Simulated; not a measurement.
# Si3GeO8: the cell at several levels of theory

Cell and atoms of Si3GeO8 built on the tetragonal host prototype are relaxed in turn with PBE, r2SCAN and PBEsol. This is a trial cell built on a prototype, not taken from a measured structure, and it needn't be the compound's ground state.

Code: an electronic-structure code. PAW datasets, plane waves, zero pressure. No spin polarisation and no zero-point or thermal motion; the cell was built from a prototype and may be hypothetical.

### Step 1. Starting point

This is the cell as the run starts from it, not yet at rest; its lengths are not the crystal's.

Space group Pmm2 (No. 25), orthorhombic; a = 2.959 Å, b = 5.918 Å, c = 4.301 Å in the conventional setting, 6.28 Å³ an atom. Si has 4 O at 1.71 Å; O has 2 Si at 1.71 Å; O has 1 Si at 1.71 Å and 1 Ge at 1.71 Å.

Structure file:

```cif
data_structure
_symmetry_space_group_name_H-M 'Pmm2'
_symmetry_Int_Tables_number 25
_cell_length_a 2.9588
_cell_length_b 5.9176
_cell_length_c 4.3009
_cell_angle_alpha 90.000
_cell_angle_beta 90.000
_cell_angle_gamma 90.000
_cell_volume 75.30
loop_
_atom_site_label
_atom_site_type_symbol
_atom_site_symmetry_multiplicity
_atom_site_Wyckoff_symbol
_atom_site_fract_x
_atom_site_fract_y
_atom_site_fract_z
_atom_site_occupancy
Si1 Si 2 h 0.50000 0.25000 0.50000 1
Si2 Si 1 a 0.00000 0.00000 0.00000 1
O1 O 1 c 0.50000 0.00000 0.30279 1
O2 O 2 g 0.00000 0.25000 0.19721 1
O3 O 2 g 0.00000 0.25000 0.69721 1
O4 O 1 c 0.50000 0.00000 0.80279 1
Ge1 Ge 1 b 0.00000 0.50000 0.00000 1
O5 O 1 d 0.50000 0.50000 0.30279 1
O6 O 1 d 0.50000 0.50000 0.80279 1
```

### Step 2. Relaxing with PBE

File input.yaml:

```yaml
crystal:
  lattice:
    - [2.95881653, 0.0, 0.0]
    - [0.0, 5.91763306, 0.0]
    - [0.0, 0.0, 4.30087277]
  atoms:
    - { symbol: Si, position: [0.5, 0.25, 0.5] }
    - { symbol: Si, position: [0.0, 0.0, 0.0] }
    - { symbol: O, position: [0.5, 0.0, 0.30279212] }
    - { symbol: O, position: [0.0, 0.25, 0.19720788] }
    - { symbol: O, position: [0.0, 0.25, 0.69720788] }
    - { symbol: O, position: [0.5, 0.0, 0.80279212] }
    - { symbol: Si, position: [0.5, 0.75, 0.5] }
    - { symbol: Ge, position: [0.0, 0.5, 0.0] }
    - { symbol: O, position: [0.5, 0.5, 0.30279212] }
    - { symbol: O, position: [0.0, 0.75, 0.19720788] }
    - { symbol: O, position: [0.0, 0.75, 0.69720788] }
    - { symbol: O, position: [0.5, 0.5, 0.80279212] }
kpoints:
  mp_grid: { grid: [8, 4, 6] }
hamiltonian:
  xc: pbe
scf:
  occupations: { method: fermi_dirac, width: 0.02 }
relax:
  f_tol: 0.005
  cell: {}
```

What it wrote:

```text
Engine: dft, x86_64-unknown-linux-gnu
Pseudopotentials: kind: paw
Pseudopotential: Si, paw, valence charge 4, recommended cutoff 420 eV (normal), Si.paw
Pseudopotential: O, paw, valence charge 6, recommended cutoff 420 eV (normal), O.paw
Pseudopotential: Ge, paw, valence charge 14, recommended cutoff 420 eV (normal), Ge.paw
Functional definition: PBE
  parameter kappa = 0.804
  parameter beta = 0.06672455060314922
  exchange = pbe_x(kappa = kappa, mu = beta*pi^2/3)
  correlation = pbe_c(beta = beta)
Crystal: 12 atoms, lattice volume = 75.305 Å³
Basis set: ecut = 420 eV, 1457 PW (Γ), exchange–correlation on 40×80×60 points (8 copies of the dense FFT grid, shifted against one another)
Bands: 49, of which v1, the nominal top of the filled ones, is band 37 counted from 1 (36 counted from 0)
Symmetry: 4 space group operations
Space group: Pmm2 (ITA 25), of the structure as read, at distance tolerance 4.2e-5 Å
k-points: 60 of 192 (time reversal used)
Non-local potential: Si, projectors of the file, l = 0: 2, l = 1: 2, l = 2: 2
Non-local potential: O, projectors of the file, l = 0: 2, l = 1: 2, l = 2: 1
Non-local potential: Ge, projectors of the file, l = 0: 2, l = 1: 2, l = 2: 3, l = 3: 1
PAW form: soft (Blöchl's): semilocal exchange-correlation on the pseudo side does not see the compensation charge
PAW one-centre angular grid: Si, 110 points (default); XC on 64 Gauss nodes
PAW one-centre angular grid: O, 110 points (default); XC on 64 Gauss nodes
PAW one-centre angular grid: Ge, 590 points (default); XC on 64 Gauss nodes
Initial density: superposition of atomic densities (neutral atoms: chi_scale 0, normalization atom), corrected by the library's trained network
Initial wavefunctions: pseudopotential atomic-orbital guess
Functional: x = pbe(κ = 0.804, μ = 0.2195149727645171), c = pbe(β = 0.06672455060314922)
SCF iter   1: F=—  HF=-10733.593688 eV  |F-HF|=—  |Δ(HF+E_count)|=         —  Δρ=1.20e-2  dr2=5.63e-2  ethr=1.77e-3  ⟨swp⟩=6.8  Hψ=12976  notcnv=0  defer=5
preconditioner: auto → Resta (q_TF=auto, 2.720 Å⁻¹)  ε∞=4.0  [insulator: Δε(μ)=4.109 eV  Ē_g=21.315 eV  σ=0.020 eV  W_gap=1.00  n_scr=24 (ndim 8)  ℏωp=36.8 eV  f_vac=0.000  D(μ)=0.00/eV (n_scr^D=0)  ε∞_Penn≈4.0]
SCF iter   2: F=—  HF=-10733.580597 eV  |F-HF|=—  |Δ(HF+E_count)|=   1.31e-2  Δρ=5.92e-3  dr2=1.42e-2  ethr=7.61e-5  ⟨swp⟩=2.5  Hψ=5201  notcnv=0  defer=390
SCF iter   3: F=—  HF=-10733.577528 eV  |F-HF|=—  |Δ(HF+E_count)|=   3.07e-3  Δρ=1.40e-3  dr2=1.27e-3  ethr=1.92e-5  ⟨swp⟩=2.9  Hψ=4812  notcnv=0  defer=390
SCF iter   4: F=—  HF=-10733.577391 eV  |F-HF|=—  |Δ(HF+E_count)|=   1.37e-4  Δρ=4.23e-4  dr2=9.80e-5  ethr=1.71e-6  ⟨swp⟩=2.0  Hψ=4794  notcnv=0  defer=390
SCF iter   5: F=—  HF=-10733.577584 eV  |F-HF|=—  |Δ(HF+E_count)|=   1.93e-4  Δρ=1.78e-4  dr2=1.65e-5  ethr=1.32e-7  ⟨swp⟩=2.0  Hψ=4920  notcnv=0  defer=390
SCF iter   6: F=—  HF=-10733.577588 eV  |F-HF|=—  |Δ(HF+E_count)|=   4.07e-6  Δρ=3.58e-5  dr2=5.05e-7  ethr=2.23e-8  ⟨swp⟩=2.0  Hψ=4770  notcnv=0  defer=390
SCF iter   7: F=—  HF=-10733.577589 eV  |F-HF|=—  |Δ(HF+E_count)|=   8.55e-7  Δρ=1.56e-5  dr2=1.15e-7  ethr=1.35e-10  ⟨swp⟩=5.0  Hψ=10754  notcnv=0
SCF iter   8: F=-10733.577589 eV  HF=-10733.577589 eV  |F-HF|=5.41e-9  |Δ(HF+E_count)|=   9.53e-9  Δρ=3.57e-6  dr2=4.35e-9  ethr=1.35e-10  ⟨swp⟩=4.3  Hψ=9686  notcnv=0
SCF 1 converged in 8 iterations: F = -10733.577589 eV  dr2 = 4.35e-9
relax step   1: F+E_penalty+E_count = -10733.57758894 eV  Δ(F+E_penalty+E_count) = +0.000e0 eV  max|allowed force component| = 4.313e0 eV/Å  Δτ_max = 0.0000 Å  P = +132.509 GPa  Ω = 75.305 Å³  (8 SCF iters, dr2 threshold 1.00e-7 eV, accepted)
[... from here on, the SCF cycles and remarks between the steps are left out, and one step in 2 is shown ...]
relax step   2: F+E_penalty+E_count = -10739.36432223 eV  Δ(F+E_penalty+E_count) = -5.787e0 eV  max|allowed force component| = 2.506e0 eV/Å  Δτ_max = 0.0532 Å  P = +65.819 GPa  Ω = 83.391 Å³  energy of the carried Pulay correction = -5.101e-2 eV  (8 SCF iters, dr2 threshold 1.20e-6 eV, accepted)
relax step   4: F+E_penalty+E_count = -10744.06274817 eV  Δ(F+E_penalty+E_count) = -1.425e0 eV  max|allowed force component| = 1.420e0 eV/Å  Δτ_max = 0.0895 Å  P = +14.735 GPa  Ω = 94.379 Å³  energy of the carried Pulay correction = -1.126e-1 eV  (7 SCF iters, dr2 threshold 1.20e-6 eV, accepted)
relax step   6: F+E_penalty+E_count = -10744.72626164 eV  Δ(F+E_penalty+E_count) = +1.508e-1 eV  max|allowed force component| = 1.159e0 eV/Å  Δτ_max = 0.1181 Å  P = -7.133 GPa  Ω = 102.262 Å³  energy of the carried Pulay correction = -1.521e-1 eV  (7 SCF iters, dr2 threshold 1.20e-6 eV, rejected (line search))
relax step   8: F+E_penalty+E_count = -10744.93227310 eV  Δ(F+E_penalty+E_count) = -2.298e-3 eV  max|allowed force component| = 1.172e-1 eV/Å  Δτ_max = 0.0057 Å  P = +0.213 GPa  Ω = 100.369 Å³  energy of the carried Pulay correction = -1.429e-1 eV  (6 SCF iters, dr2 threshold 1.20e-6 eV, accepted)
relax step  10: F+E_penalty+E_count = -10744.90398715 eV  Δ(F+E_penalty+E_count) = +9.743e-2 eV  max|allowed force component| = 2.263e0 eV/Å  Δτ_max = 0.1676 Å  P = +7.937 GPa  Ω = 98.529 Å³  energy of the carried Pulay correction = -1.338e-1 eV  (7 SCF iters, dr2 threshold 1.20e-6 eV, rejected (line search))
relax step  12: F+E_penalty+E_count = -10745.16191700 eV  Δ(F+E_penalty+E_count) = -9.704e-2 eV  max|allowed force component| = 1.872e-1 eV/Å  Δτ_max = 0.0631 Å  P = +0.354 GPa  Ω = 99.674 Å³  energy of the carried Pulay correction = -1.395e-1 eV  (6 SCF iters, dr2 threshold 1.20e-6 eV, accepted)
relax step  14: F+E_penalty+E_count = -10745.16518513 eV  Δ(F+E_penalty+E_count) = -3.268e-3 eV  max|allowed force component| = 1.267e-1 eV/Å  Δτ_max = 0.0135 Å  P = +0.184 GPa  Ω = 99.838 Å³  energy of the carried Pulay correction = -1.403e-1 eV  (9 SCF iters, accepted)
relax step  16: F+E_penalty+E_count = -10745.16563130 eV  Δ(F+E_penalty+E_count) = -2.043e-4 eV  max|allowed force component| = 1.695e-2 eV/Å  Δτ_max = 0.0014 Å  P = -0.028 GPa  Ω = 99.901 Å³  energy of the carried Pulay correction = -1.406e-1 eV  (6 SCF iters, dr2 threshold 6.41e-8 eV, accepted)
relax step  18: F+E_penalty+E_count = -10746.57443403 eV  Δ(F+E_penalty+E_count) = -1.409e0 eV  max|allowed force component| = 1.248e-1 eV/Å  Δτ_max = 0.0000 Å  P = +14.896 GPa  Ω = 99.891 Å³  stress off target by 2.44e1 GPa  SCF on the basis re-selected at this cell (its energy is not comparable with the rows above)  (9 SCF iters)
relax step  20: F+E_penalty+E_count = -10747.40918173 eV  Δ(F+E_penalty+E_count) = -2.673e-1 eV  max|allowed force component| = 5.428e-1 eV/Å  Δτ_max = 0.0505 Å  P = +2.922 GPa  Ω = 109.114 Å³  energy of the carried Pulay correction = -8.185e-2 eV  (7 SCF iters, dr2 threshold 1.20e-6 eV, accepted)
relax step  22: F+E_penalty+E_count = -10747.48706799 eV  Δ(F+E_penalty+E_count) = +5.506e-3 eV  max|allowed force component| = 2.141e-1 eV/Å  Δτ_max = 0.0199 Å  P = -0.136 GPa  Ω = 113.985 Å³  energy of the carried Pulay correction = -1.454e-1 eV  (6 SCF iters, dr2 threshold 1.20e-6 eV, accepted)
relax step  24: F+E_penalty+E_count = -10747.48307013 eV  Δ(F+E_penalty+E_count) = +1.066e-2 eV  max|allowed force component| = 4.391e-1 eV/Å  Δτ_max = 0.0201 Å  P = -0.869 GPa  Ω = 114.037 Å³  energy of the carried Pulay correction = -1.461e-1 eV  (6 SCF iters, dr2 threshold 1.20e-6 eV, rejected (line search))
relax step  26: F+E_penalty+E_count = -10747.49424850 eV  Δ(F+E_penalty+E_count) = -1.443e-4 eV  max|allowed force component| = 1.718e-2 eV/Å  Δτ_max = 0.0013 Å  P = +0.018 GPa  Ω = 113.853 Å³  energy of the carried Pulay correction = -1.438e-1 eV  (5 SCF iters, dr2 threshold 4.95e-8 eV, accepted)
relax step  28: F+E_penalty+E_count = -10747.49433169 eV  Δ(F+E_penalty+E_count) = -1.202e-5 eV  max|allowed force component| = 1.327e-3 eV/Å  Δτ_max = 0.0004 Å  P = +0.003 GPa  Ω = 113.849 Å³  energy of the carried Pulay correction = -1.438e-1 eV  (6 SCF iters, dr2 threshold 1.88e-9 eV, accepted)
relax step  30: F+E_penalty+E_count = -10747.86711092 eV  Δ(F+E_penalty+E_count) = -6.449e-2 eV  max|allowed force component| = 1.884e-1 eV/Å  Δτ_max = 0.0466 Å  P = +1.763 GPa  Ω = 116.581 Å³  energy of the carried Pulay correction = -1.556e-2 eV  (7 SCF iters, dr2 threshold 1.20e-6 eV, accepted)
relax step  32: F+E_penalty+E_count = -10747.87906886 eV  Δ(F+E_penalty+E_count) = +1.404e-3 eV  max|allowed force component| = 2.300e-1 eV/Å  Δτ_max = 0.0114 Å  P = +0.020 GPa  Ω = 121.870 Å³  energy of the carried Pulay correction = -5.596e-2 eV  (6 SCF iters, dr2 threshold 1.20e-6 eV, accepted)
relax step  34: F+E_penalty+E_count = -10747.88331519 eV  Δ(F+E_penalty+E_count) = +2.681e-5 eV  max|allowed force component| = 1.116e-1 eV/Å  Δτ_max = 0.0101 Å  P = -0.199 GPa  Ω = 121.733 Å³  energy of the carried Pulay correction = -5.456e-2 eV  (6 SCF iters, dr2 threshold 5.62e-7 eV, accepted)
relax step  36: F+E_penalty+E_count = -10747.88488082 eV  Δ(F+E_penalty+E_count) = -2.668e-4 eV  max|allowed force component| = 1.827e-2 eV/Å  Δτ_max = 0.0018 Å  P = +0.026 GPa  Ω = 121.610 Å³  energy of the carried Pulay correction = -5.354e-2 eV  (6 SCF iters, dr2 threshold 3.70e-8 eV, accepted)
relax step  38: F+E_penalty+E_count = -10747.97444108 eV  Δ(F+E_penalty+E_count) = -8.960e-2 eV  max|allowed force component| = 7.446e-3 eV/Å  Δτ_max = 0.0000 Å  P = +0.470 GPa  Ω = 121.619 Å³  stress off target by 1.65e0 GPa  SCF on the basis re-selected at this cell (its energy is not comparable with the rows above)  (9 SCF iters)
relax step  40: F+E_penalty+E_count = -10747.97508922 eV  Δ(F+E_penalty+E_count) = +6.891e-3 eV  max|allowed force component| = 1.200e-1 eV/Å  Δτ_max = 0.0304 Å  P = +0.242 GPa  Ω = 125.852 Å³  energy of the carried Pulay correction = -2.390e-2 eV  (6 SCF iters, dr2 threshold 1.04e-6 eV, accepted)
relax step  42: F+E_penalty+E_count = -10747.97365853 eV  Δ(F+E_penalty+E_count) = -9.904e-4 eV  max|allowed force component| = 5.186e-2 eV/Å  Δτ_max = 0.0064 Å  P = +0.138 GPa  Ω = 126.213 Å³  energy of the carried Pulay correction = -2.639e-2 eV  (6 SCF iters, dr2 threshold 5.98e-7 eV, accepted)
relax step  44: F+E_penalty+E_count = -10747.97420885 eV  Δ(F+E_penalty+E_count) = -6.375e-5 eV  max|allowed force component| = 9.561e-3 eV/Å  Δτ_max = 0.0014 Å  P = -0.000 GPa  Ω = 126.221 Å³  energy of the carried Pulay correction = -2.636e-2 eV  (6 SCF iters, dr2 threshold 2.01e-8 eV, accepted)
relax step  46: F+E_penalty+E_count = -10747.97412988 eV  Δ(F+E_penalty+E_count) = +7.897e-5 eV  max|allowed force component| = 2.385e-3 eV/Å  Δτ_max = 0.0005 Å  P = +0.014 GPa  Ω = 126.234 Å³  energy of the carried Pulay correction = -2.645e-2 eV  (8 SCF iters, accepted)
relax step  48: F+E_penalty+E_count = -10748.00731953 eV  Δ(F+E_penalty+E_count) = +2.469e-3 eV  max|allowed force component| = 5.762e-2 eV/Å  Δτ_max = 0.0152 Å  P = +0.166 GPa  Ω = 127.618 Å³  energy of the carried Pulay correction = -6.910e-3 eV  (6 SCF iters, dr2 threshold 1.07e-6 eV, accepted)
relax step  50: F+E_penalty+E_count = -10748.00091486 eV  Δ(F+E_penalty+E_count) = -2.522e-3 eV  max|allowed force component| = 1.581e-2 eV/Å  Δτ_max = 0.0041 Å  P = +0.052 GPa  Ω = 129.115 Å³  energy of the carried Pulay correction = -1.511e-2 eV  (6 SCF iters, dr2 threshold 1.91e-7 eV, accepted)
relax step  52: F+E_penalty+E_count = -10748.00108534 eV  Δ(F+E_penalty+E_count) = -3.413e-4 eV  max|allowed force component| = 1.376e-2 eV/Å  Δτ_max = 0.0010 Å  P = +0.003 GPa  Ω = 129.096 Å³  energy of the carried Pulay correction = -1.498e-2 eV  (6 SCF iters, dr2 threshold 9.92e-9 eV, accepted)
relax step  54: F+E_penalty+E_count = -10748.01866394 eV  Δ(F+E_penalty+E_count) = -1.763e-2 eV  max|allowed force component| = 2.694e-3 eV/Å  Δτ_max = 0.0000 Å  P = +0.065 GPa  Ω = 129.107 Å³  stress off target by 2.97e-1 GPa  SCF on the basis re-selected at this cell (its energy is not comparable with the rows above)  (7 SCF iters)
relax step  56: F+E_penalty+E_count = -10748.01170221 eV  Δ(F+E_penalty+E_count) = +1.716e-3 eV  max|allowed force component| = 9.267e-3 eV/Å  Δτ_max = 0.0033 Å  P = +0.006 GPa  Ω = 130.889 Å³  energy of the carried Pulay correction = -8.814e-3 eV  (6 SCF iters, dr2 threshold 6.61e-8 eV, accepted)
relax step  58: F+E_penalty+E_count = -10748.02148246 eV  Δ(F+E_penalty+E_count) = -9.894e-3 eV  max|allowed force component| = 4.202e-3 eV/Å  Δτ_max = 0.0000 Å  P = +0.029 GPa  Ω = 130.912 Å³  stress off target by 1.52e-1 GPa  SCF on the basis re-selected at this cell (its energy is not comparable with the rows above)  (7 SCF iters)
relax step  60: F+E_penalty+E_count = -10748.01658440 eV  Δ(F+E_penalty+E_count) = +1.237e-3 eV  max|allowed force component| = 3.222e-3 eV/Å  Δτ_max = 0.0019 Å  P = -0.024 GPa  Ω = 132.064 Å³  energy of the carried Pulay correction = -5.500e-3 eV  (6 SCF iters, dr2 threshold 2.60e-8 eV, accepted)
relax step  62: F+E_penalty+E_count = -10748.01934322 eV  Δ(F+E_penalty+E_count) = +2.873e-3 eV  max|allowed force component| = 7.147e-3 eV/Å  Δτ_max = 0.0068 Å  P = +0.033 GPa  Ω = 132.718 Å³  energy of the carried Pulay correction = -3.073e-3 eV  (7 SCF iters, dr2 threshold 1.14e-8 eV, accepted)
relax step  64: F+E_penalty+E_count = -10748.02267751 eV  Δ(F+E_penalty+E_count) = -3.464e-3 eV  max|allowed force component| = 2.123e-3 eV/Å  Δτ_max = 0.0000 Å  P = +0.010 GPa  Ω = 132.746 Å³  stress off target by 4.39e-2 GPa  SCF on the basis re-selected at this cell (its energy is not comparable with the rows above)  (6 SCF iters)
[... 1 line left out ...]
SCF converged after 6 iterations
Free energy (F): -10748.022678 eV
Harris-Foulkes:  -10748.022678 eV  (|F-HF|=5.28e-11)
Internal energy: -10748.022678 eV  (E = F + TS)
E sigma→0 (E₀):  -10748.022678 eV
Fermi energy:    6.882458 eV
--- Per-component energies (eV) ---
  E_band       = -323.655605
  E_kinetic    = 1669.862581
  E_local      = -7503.812880  (includes V_loc(G=0)·N_el)
  E_nonlocal   = 875.528422
  E_hartree    = 3110.818392
  E_xc         = -836.831461
  E_vxc        = -966.658269  (∫ρ·V_xc dr)
  E_paw        = -4832.218168  (= ΣΔE_a)
  E_vpaw       = -620.232919  (= ΣTr[D̂ρ^β])
  E_aug_tail   = 0.020259  (compensation charges beyond the density's cutoff)
  E_ewald      = -3231.389822
  E_smearing   = -0.000000  (= −TS)
  E_closure    = -0.000000  (closes the sum)
  Σ components = -10748.022678   (vs F -10748.022678, Δ=0.00e0)
--- Forces (eV/Å), atoms counted from 1 ---
  atom   1  Si     0.00000000    -0.00212257    -0.00043772
  atom   2  Si     0.00000000     0.00000000    -0.00082716
  atom   3  O      0.00000000     0.00000000     0.00016287
  atom   4  O      0.00000000     0.00046495    -0.00106770
  atom   5  O      0.00000000     0.00153794     0.00143766
  atom   6  O      0.00000000     0.00000000    -0.00006971
  atom   7  Si     0.00000000     0.00212257    -0.00043772
  atom   8  Ge     0.00000000     0.00000000     0.00126184
  atom   9  O      0.00000000     0.00000000     0.00084727
  atom  10  O      0.00000000    -0.00046495    -0.00106770
  atom  11  O      0.00000000    -0.00153794     0.00143766
  atom  12  O      0.00000000     0.00000000    -0.00124209
  max |Σ_I F_I| component: 2.50e-6 eV/Å
--- Stress (GPa, compression-positive) ---
       -0.006334       0.000000       0.000000
        0.000000      -0.007649       0.000000
        0.000000       0.000000       0.043866
  P = ⅓ Tr σ = 0.0100 GPa (0.100 kbar)
--- Band table (eV; the first three rows and the last of 60) ---
[... 4 lines left out ...]
--- Relaxed structure (56 steps of the walk, 51 accepted, 8 SCFs on fresh bases) ---
  F+E_penalty+E_count = -10748.02267751 eV   max|allowed force component| = 2.123e-3 eV/Å   (the final SCF, on the basis selected at the relaxed cell)
  cell:  # Å, volume = 132.7458 Å³
    - [3.44745481595716, 0.0, 0.0]
    - [0.0, 5.5604937212342245, 0.0]
    - [0.0, 0.0, 6.924827123294238]
  atoms:
    - { symbol: Si, position: [0.5000000000000001, 0.24741501478566197, 0.5907271890455363] }
    - { symbol: Si, position: [-1.1018046010039163e-36, 1.197103438212079e-19, -0.107976089185893] }
    - { symbol: O, position: [0.5000000000000001, 1.197103438212079e-19, 0.45549529392313287] }
    - { symbol: O, position: [9.450093308610621e-35, 0.22731720863792482, 0.05134318379838537] }
    - { symbol: O, position: [-3.2655793289754896e-34, 0.23740437197933276, 0.673973302755676] }
    - { symbol: O, position: [0.5000000000000001, 1.197103438212079e-19, 0.8176968483388358] }
    - { symbol: Si, position: [0.5000000000000001, 0.7525849852143386, 0.5907271890455363] }
    - { symbol: Ge, position: [-1.1018046010039163e-36, 0.5000000000000001, -0.07305778121235747] }
    - { symbol: O, position: [0.5000000000000001, 0.5000000000000001, 0.46034965590116295] }
    - { symbol: O, position: [1.0467143709537324e-34, 0.772682791362075, 0.05134318379838537] }
    - { symbol: O, position: [-3.224897312938421e-34, 0.7625956280206675, 0.673973302755676] }
    - { symbol: O, position: [0.5000000000000001, 0.5000000000000001, 0.8154047210359241] }
```

It took 87 s on 1 × NVIDIA H100 80GB HBM3 with 2 threads of AMD EPYC 7R13 (Zen 3), shared host; peak host memory 1.3 GiB.

Step by step: (the first and last twelve)

```csv
step,energy change (meV/atom),largest force (eV/Å),pressure (GPa),volume (Å³/atom)
1,0.0,4.3131,132.51,6.275
2,-482.2,2.5062,65.82,6.949
3,-755.0,2.0621,21.55,7.650
4,-873.8,1.4196,14.73,7.865
5,-941.6,0.4634,4.91,8.245
6*,-929.1,1.1592,-7.13,8.522
7,-946.0,0.1236,0.13,8.366
8,-946.2,0.1172,0.21,8.364
9,-952.0,1.1292,1.64,8.322
10*,-943.9,2.2626,7.94,8.211
11,-957.3,0.4794,3.71,8.230
12,-965.4,0.1872,0.35,8.306
53,-1202.0,0.0020,0.00,10.759
54,-1203.4,0.0027,0.06,10.759
55,-1203.0,0.0325,0.10,10.877
56,-1202.8,0.0093,0.01,10.907
57,-1202.8,0.0033,0.00,10.909
58,-1203.7,0.0042,0.03,10.909
59,-1203.4,0.0108,0.09,10.984
60,-1203.2,0.0032,-0.02,11.005
61,-1203.7,0.0038,-0.01,11.005
62,-1203.5,0.0071,0.03,11.060
63,-1203.5,0.0021,0.00,11.062
64,-1203.8,0.0021,0.01,11.062
```

A star marks a trial step that the optimiser took back.

Steps 54, 58, 61, 64 solve the same cell on a plane-wave basis chosen anew, so the energy can jump there without a move.

The table lists every geometry solved, with passes on a fresh basis, whose energies don't compare exactly with the rows above.

Edges and angles are those of the input's own cell, so that the axes keep their names.

|  | before | after | change |
| --- | --- | --- | --- |
| a (Å) | 2.959 | 3.447 | +16.51 % |
| b (Å) | 5.918 | 5.560 | -6.04 % |
| c (Å) | 4.301 | 6.925 | +61.01 % |
| α (°) | 90.000 | 90.000 | +0.00 % |
| β (°) | 90.000 | 90.000 | +0.00 % |
| γ (°) | 90.000 | 90.000 | +0.00 % |
| volume (Å³/atom) | 6.275 | 11.062 | +76.28 % |
| shortest distance (Å) | 1.705 | 1.664 | -2.41 % |
| space group | Pmm2 | Pmm2 | same |

(Continued in part 2 of 3.)
